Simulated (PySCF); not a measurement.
# CoF3: ligand-field states, part 2 of 2

PySCF 2.14.0. Atoms count from 0. The steps go on from the part before.

## 5. Ligand-field states: state-averaged CASSCF (pyramidal angle at 105°)

What the job is given:

```
{"job": {"kind": "lf", "basis": {"metal": "x2c-TZVPall", "ligand": "x2c-SVPall"}, "nevpt": true, "reuse": true}, "charge": 0, "metal": "Co", "open_shell": "d6"}
Co     0.000000     0.000000     0.000000
F      1.671052     0.000000    -0.447757
F     -0.835526     1.447173    -0.447757
F     -0.835526    -1.447173    -0.447757
```

Level: state-averaged CASSCF of the metal d shell, SC-NEVPT2 on the averaged canonical orbitals, state-interaction spin-orbit coupling.

What it wrote:

```text
basis functions 90, electrons 54, active (6e, 5o)
start from the orbitals of the previous structure
stage 1: DIIS on the effective Fock matrix, level shift 0.30
cycle   1  E = -1689.7196803839  dE = -1.690e+03  max|g| = 6.236e-01
cycle   2  E = -1690.0136213624  dE = -2.939e-01  max|g| = 1.995e-01
cycle   3  E = -1690.0120026797  dE =  1.619e-03  max|g| = 1.228e-01
cycle   4  E = -1690.0496858577  dE = -3.768e-02  max|g| = 7.956e-02
cycle   5  E = -1690.0496974060  dE = -1.155e-05  max|g| = 6.034e-02
cycle   6  E = -1689.9977558584  dE =  5.194e-02  max|g| = 1.855e-01
cycle   7  E = -1689.8570577519  dE =  1.407e-01  max|g| = 3.242e-01
cycle   8  E = -1689.5521310031  dE =  3.049e-01  max|g| = 4.749e-01
cycle   9  E = -1688.8345884591  dE =  7.175e-01  max|g| = 8.893e-01
cycle  10  E = -1688.0402298906  dE =  7.944e-01  max|g| = 1.332e+00
cycle  11  E = -1687.3412770654  dE =  6.990e-01  max|g| = 1.651e+00
cycle  12  E = -1686.6883723705  dE =  6.529e-01  max|g| = 1.911e+00
cycle  13  E = -1686.1889122459  dE =  4.995e-01  max|g| = 2.079e+00
cycle  14  E = -1685.7836129413  dE =  4.053e-01  max|g| = 2.229e+00
cycle  15  E = -1685.5319253799  dE =  2.517e-01  max|g| = 2.241e+00
stage 2: quasi-Newton rotations from the point of smallest gradient
cycle  17  E = -1690.0589182721  dE = -9.221e-03  max|g| = 6.377e-02
cycle  18  E = -1690.0604885855  dE = -1.570e-03  max|g| = 4.311e-02
cycle  19  E = -1690.0616958867  dE = -1.207e-03  max|g| = 3.009e-03
cycle  20  E = -1690.0617120976  dE = -1.621e-05  max|g| = 1.194e-03
cycle  21  E = -1690.0617146383  dE = -2.541e-06  max|g| = 2.833e-04
cycle  22  E = -1690.0617147316  dE = -9.329e-08  max|g| = 1.176e-04
cycle  23  E = -1690.0617147490  dE = -1.739e-08  max|g| = 2.313e-05
cycle  24  E = -1690.0617147496  dE = -6.150e-10  max|g| = 8.731e-06
converged average energy = -1690.0617147496

 mult deg   label        CASSCF/cm-1   NEVPT2/cm-1
   5   1   5A1                 0.0           0.0
   5   2   5E               2127.4        3642.0
   3   2   3E              19571.8       15695.4
   3   1   3A2             20055.2       15717.0
   5   2   5E              12578.3       17412.8
   3   2   3E              21691.2       18152.5
   3   1   3A1             22629.0       19551.9
   1   1   1A1             27795.3       20557.4
   3   2   3E              24378.2       22849.0
   3   2   3E              25850.2       24662.7
   3   1   3A1             28380.4       25707.3
   3   1   3A2             26991.6       26255.8
   1   1   1A2             30774.0       26560.7
   3   2   3E              28062.9       26622.2
   3   1   3A2             28004.7       27640.0
   1   2   1E              31750.4       27796.7
   3   2   3E              28350.1       27969.9
   3   1   3A1             31110.9       29597.5
   3   2   3E              30989.4       29607.5
   1   2   1E              34077.1       31510.3
   1   1   1A1             33906.7       31512.2
   3   1   3A2             33128.9       32184.4
   3   1   3A2             34235.7       34885.9
   1   2   1E              36915.6       35415.4
   3   2   3E              36337.9       36865.2
   1   1   1A1             37823.3       37210.2
   1   2   1E              37501.2       37564.1
   1   2   1E              41955.8       37681.2
   1   1   1A1             41659.0       37856.0
   1   1   1A2             38460.7       38323.9
   1   1   1A2             42349.6       39598.6
   3   2   3E              38199.5       40692.5
   1   1   1A1             46709.3       40937.9
   3   1   3A2             38846.9       40950.1
   3   2   3E              42353.5       41154.1
   3   1   3A1             39021.5       41399.6
   3   2   3E              39717.9       41644.3
   1   1   1A1             42080.8       42706.5
   1   2   1E              43865.0       43219.7
   1   2   1E              43449.5       43540.6
   1   1   1A2             49384.8       45836.2
   1   2   1E              50670.1       46182.5
   3   2   3E              45944.0       46270.7
   1   2   1E              45898.4       46431.6
   3   1   3A1             46387.0       47102.6
   1   1   1A1             49953.2       49899.6
   1   2   1E              57813.5       54504.4
   3   1   3A2             61841.6       56504.5
   1   1   1A1             57820.6       56605.2
   3   1   3A1             62492.6       57373.4
   3   1   3A2             65462.9       58964.7
   1   2   1E              61974.7       59580.5
   3   2   3E              64791.7       60447.4
   1   1   1A2             63734.6       62059.2
   3   2   3E              68916.5       64596.1
   1   2   1E              72846.9       66666.3
   1   1   1A1             73894.0       66791.6
   1   2   1E              77826.1       72943.1
   1   1   1A2             77305.5       73933.0
   1   1   1A1             78602.0       74155.6

spin-orbit levels / cm-1
      0.00  x1  5A1 0.98
     16.45  x2  5A1 0.98
     66.08  x2  5A1 0.99
   3487.98  x1  5E 1.00
   3488.00  x1  5E 1.00
   3628.40  x2  5E 0.99
   3755.65  x2  5E 0.99
   3846.88  x1  5E 1.00
   3907.76  x1  5E 0.98
   3986.92  x2  5E 0.99
  15401.53  x2  3E 0.53 3A2 0.45
  15412.56  x1  3A2 0.63 3E 0.36
  15486.02  x2  3E 0.98
  16009.34  x1  3E 0.98
  16159.29  x2  3A2 0.54 3E 0.44
  16276.52  x1  3E 0.60 3A2 0.34 1A1 0.03
  17008.42  x2  5E 0.99
  17254.19  x1  5E 0.97
  17255.67  x1  5E 0.99
  17486.13  x2  5E 0.98
  17710.58  x2  5E 0.98
  17931.02  x1  5E 0.94 3E 0.05
  17933.63  x1  5E 0.99
  17988.60  x1  3E 0.88 5E 0.06 1A1 0.03
  18054.53  x1  3E 0.95 3A1 0.04
  18263.23  x2  3E 0.94
  18423.97  x2  3E 0.96
  19689.11  x2  3A1 0.96
  19696.41  x1  3A1 0.94 3E 0.03
  20917.09  x1  1A1 0.92 3E 0.04
```

Wall time 4.7 s (1 thread of Arm Neoverse V1, shared host); peak memory 0.24 GiB.

In short:

```
             quantity     value
spin-orbit constant ζ  531 cm⁻¹
```

Powder susceptibility:

```
T (K)  χT (cm³ K/mol)  μ(eff)
    2           0.604    2.20
   20           3.026    4.92
  100           3.419    5.23
  300           3.464    5.26
```

## 6. Ligand-field states: state-averaged CASSCF (pyramidal angle at 110°)

What the job is given:

```
{"job": {"kind": "lf", "basis": {"metal": "x2c-TZVPall", "ligand": "x2c-SVPall"}, "nevpt": true, "reuse": true}, "charge": 0, "metal": "Co", "open_shell": "d6"}
Co     0.000000     0.000000     0.000000
F      1.625668     0.000000    -0.591695
F     -0.812834     1.407870    -0.591695
F     -0.812834    -1.407870    -0.591695
```

Method: state-averaged CASSCF of the metal d shell, SC-NEVPT2 on the averaged canonical orbitals, state-interaction spin-orbit coupling.

What it wrote:

```text
basis functions 90, electrons 54, active (6e, 5o)
start from the orbitals of the previous structure
stage 1: DIIS on the effective Fock matrix, level shift 0.30
cycle   1  E = -1689.7039163174  dE = -1.690e+03  max|g| = 6.186e-01
cycle   2  E = -1690.0024681311  dE = -2.986e-01  max|g| = 2.059e-01
cycle   3  E = -1689.9991481964  dE =  3.320e-03  max|g| = 1.149e-01
cycle   4  E = -1690.0357338103  dE = -3.659e-02  max|g| = 8.587e-02
cycle   5  E = -1690.0377883080  dE = -2.054e-03  max|g| = 6.579e-02
cycle   6  E = -1689.9939625983  dE =  4.383e-02  max|g| = 1.535e-01
cycle   7  E = -1689.8778243370  dE =  1.161e-01  max|g| = 2.435e-01
cycle   8  E = -1689.6034461733  dE =  2.744e-01  max|g| = 4.630e-01
cycle   9  E = -1688.9919564647  dE =  6.115e-01  max|g| = 8.048e-01
cycle  10  E = -1688.2990422861  dE =  6.929e-01  max|g| = 1.235e+00
cycle  11  E = -1687.7233327739  dE =  5.757e-01  max|g| = 1.526e+00
cycle  12  E = -1687.1682629756  dE =  5.551e-01  max|g| = 1.748e+00
cycle  13  E = -1686.6592605191  dE =  5.090e-01  max|g| = 1.926e+00
cycle  14  E = -1686.1310767560  dE =  5.282e-01  max|g| = 2.117e+00
cycle  15  E = -1685.7191383260  dE =  4.119e-01  max|g| = 2.181e+00
stage 2: quasi-Newton rotations from the point of smallest gradient
cycle  17  E = -1690.0474083533  dE = -9.620e-03  max|g| = 5.510e-02
cycle  18  E = -1690.0482828383  dE = -8.745e-04  max|g| = 4.909e-02
cycle  19  E = -1690.0497651826  dE = -1.482e-03  max|g| = 3.267e-03
cycle  20  E = -1690.0497836522  dE = -1.847e-05  max|g| = 1.237e-03
cycle  21  E = -1690.0497865910  dE = -2.939e-06  max|g| = 2.642e-04
cycle  22  E = -1690.0497866927  dE = -1.016e-07  max|g| = 9.850e-05
cycle  23  E = -1690.0497867095  dE = -1.679e-08  max|g| = 2.856e-05
cycle  24  E = -1690.0497867105  dE = -9.852e-10  max|g| = 8.262e-06
converged average energy = -1690.0497867105

 mult deg   label        CASSCF/cm-1   NEVPT2/cm-1
   5   1   5A1                 0.0           0.0
   5   2   5E               2335.5        3727.6
   3   1   3A2             19121.3       14244.0
   3   2   3E              18950.7       14683.3
   5   2   5E              11886.3       16561.9
   1   1   1A1             25447.7       17095.0
   3   2   3E              20994.5       17247.1
   3   1   3A1             23122.6       20346.9
   3   2   3E              24282.2       22594.6
   3   1   3A1             26960.0       23799.9
   1   1   1A2             29420.9       24634.7
   3   2   3E              26111.4       25068.9
   3   1   3A2             26455.0       25656.3
   1   2   1E              30337.8       25850.3
   3   2   3E              28287.2       27356.0
   3   2   3E              29192.3       27966.4
   3   1   3A2             28759.9       28352.7
   3   1   3A1             31261.1       29672.1
   1   2   1E              33553.0       30670.8
   3   2   3E              31726.7       30761.7
   1   1   1A1             33828.0       31663.0
   3   1   3A2             33384.9       33421.0
   3   1   3A2             33999.2       34421.3
   1   2   1E              36656.1       35026.8
   3   2   3E              35195.9       35815.6
   1   1   1A1             37715.8       36765.3
   1   2   1E              41411.9       37522.3
   1   2   1E              37883.8       37724.8
   1   1   1A2             38702.5       38521.4
   1   1   1A1             42422.4       39384.0
   3   2   3E              37473.9       39777.9
   1   1   1A1             41249.7       40357.1
   3   1   3A2             38936.0       40414.1
   3   2   3E              41821.0       40602.0
   3   1   3A1             38819.8       41023.2
   3   2   3E              39503.2       41408.1
   1   1   1A1             47791.7       42064.4
   1   1   1A2             48502.0       42859.2
   1   1   1A2             43566.6       43251.0
   1   2   1E              43582.6       43842.2
   1   2   1E              44590.3       44125.8
   3   2   3E              45493.7       45495.0
   3   1   3A1             45214.5       45627.5
   1   2   1E              46389.0       46741.9
   1   2   1E              51355.0       47382.5
   1   1   1A1             50488.1       51578.0
   1   2   1E              57273.8       53537.0
   1   1   1A1             56332.1       55189.1
   3   1   3A2             61661.5       56046.7
   3   1   3A1             62714.9       57440.2
   3   1   3A2             64869.2       58231.7
   1   2   1E              61434.8       58867.1
   3   2   3E              64361.3       59535.5
   1   1   1A2             62357.6       60377.0
   3   2   3E              68437.7       63891.9
   1   2   1E              71442.3       64938.4
   1   1   1A1             72857.0       66472.1
   3   2   3E              75409.6       72867.5
   1   2   1E              77981.3       72899.4
   1   2   1E              77381.6       73176.2

spin-orbit levels / cm-1
      0.00  x1  5A1 0.98
     16.48  x2  5A1 0.98
     66.03  x2  5A1 0.99
   3610.02  x1  5E 1.00
   3610.12  x1  5E 1.00
   3728.91  x2  5E 0.99
   3834.79  x2  5E 0.99
   3906.54  x1  5E 1.00
   3961.43  x1  5E 0.98
   4018.36  x2  5E 0.99
  14065.71  x1  3A2 0.83 3E 0.16
  14137.04  x2  3A2 0.74 3E 0.25
  14542.67  x2  3E 0.98
  14855.64  x1  3E 0.73 1A1 0.13 3A2 0.11
  14964.23  x1  3E 0.99
  14966.83  x2  3E 0.72 3A2 0.26
  16209.60  x2  5E 0.99
  16426.45  x1  5E 0.99
  16429.13  x1  5E 0.98
  16631.41  x2  5E 0.97
  16831.81  x2  5E 0.96
  17003.38  x1  3E 0.59 1A1 0.27 3E 0.06
  17038.65  x1  5E 0.98
  17040.82  x1  5E 0.96
  17260.73  x1  3E 0.96
  17368.27  x2  3E 0.95
  17425.59  x2  3E 0.95
  17880.50  x1  1A1 0.58 3E 0.35 3E 0.04
  20434.96  x1  3A1 0.97
  20442.08  x2  3A1 0.98
```

It took 4.7 s on 1 thread of Arm Neoverse V1, shared host; peak memory 0.24 GiB.

From this job:

```
             quantity     value
spin-orbit constant ζ  531 cm⁻¹
```

Powder susceptibility:

```
T (K)  χT (cm³ K/mol)  μ(eff)
    2           0.597    2.19
   20           2.998    4.90
  100           3.390    5.21
  300           3.434    5.24
```

## 7. The runs side by side

From the NEVPT2 states (cm⁻¹; the spread is that of the fitted one-electron ligand-field levels):

```
step                 setting  ground state    next state  orbital spread  Racah B    ζ  μ(eff), 300 K
   2                as given          5A1'  5E'' at 3303           16327     1100  531           5.31
   3   pyramidal angle at 95           5A1    5E at 3354           16210     1097  531           5.31
   4  pyramidal angle at 100           5A1    5E at 3486           15845     1087  531           5.29
   5  pyramidal angle at 105           5A1    5E at 3642           15297     1072  531           5.26
   6  pyramidal angle at 110           5A1    5E at 3728           14606     1054  531           5.24
```

## 8. Summary of results

This closing draws on all 2 parts.

| quantity | value |
| --- | --- |
| spin-orbit constant ζ (step 2, state-averaged CASSCF) | 531 cm⁻¹ |
| ground multiplicity, μ(eff) at 300 K (step 2, 3 donors at 1.73 Å) | 5, 5.31 μB |
| ground multiplicity, μ(eff) at 300 K (step 3, 3 donors at 1.73 Å) | 5, 5.31 μB |
| ground multiplicity, μ(eff) at 300 K (step 4, 3 donors at 1.73 Å) | 5, 5.29 μB |
| ground multiplicity, μ(eff) at 300 K (step 5, 3 donors at 1.73 Å) | 5, 5.26 μB |
| ground multiplicity, μ(eff) at 300 K (step 6, 3 donors at 1.73 Å) | 5, 5.24 μB |

**Reading.** In step 2, χT goes from 0.61 at 2 K to 3.53 cm³ K/mol at 300 K, as higher levels fill or mix in. The spread of the ligand-field levels runs from 14606 cm⁻¹ (pyramidal angle at 110) to 16327 cm⁻¹ (as given); μ(eff) at 300 K: 5.24 to 5.31 μB.
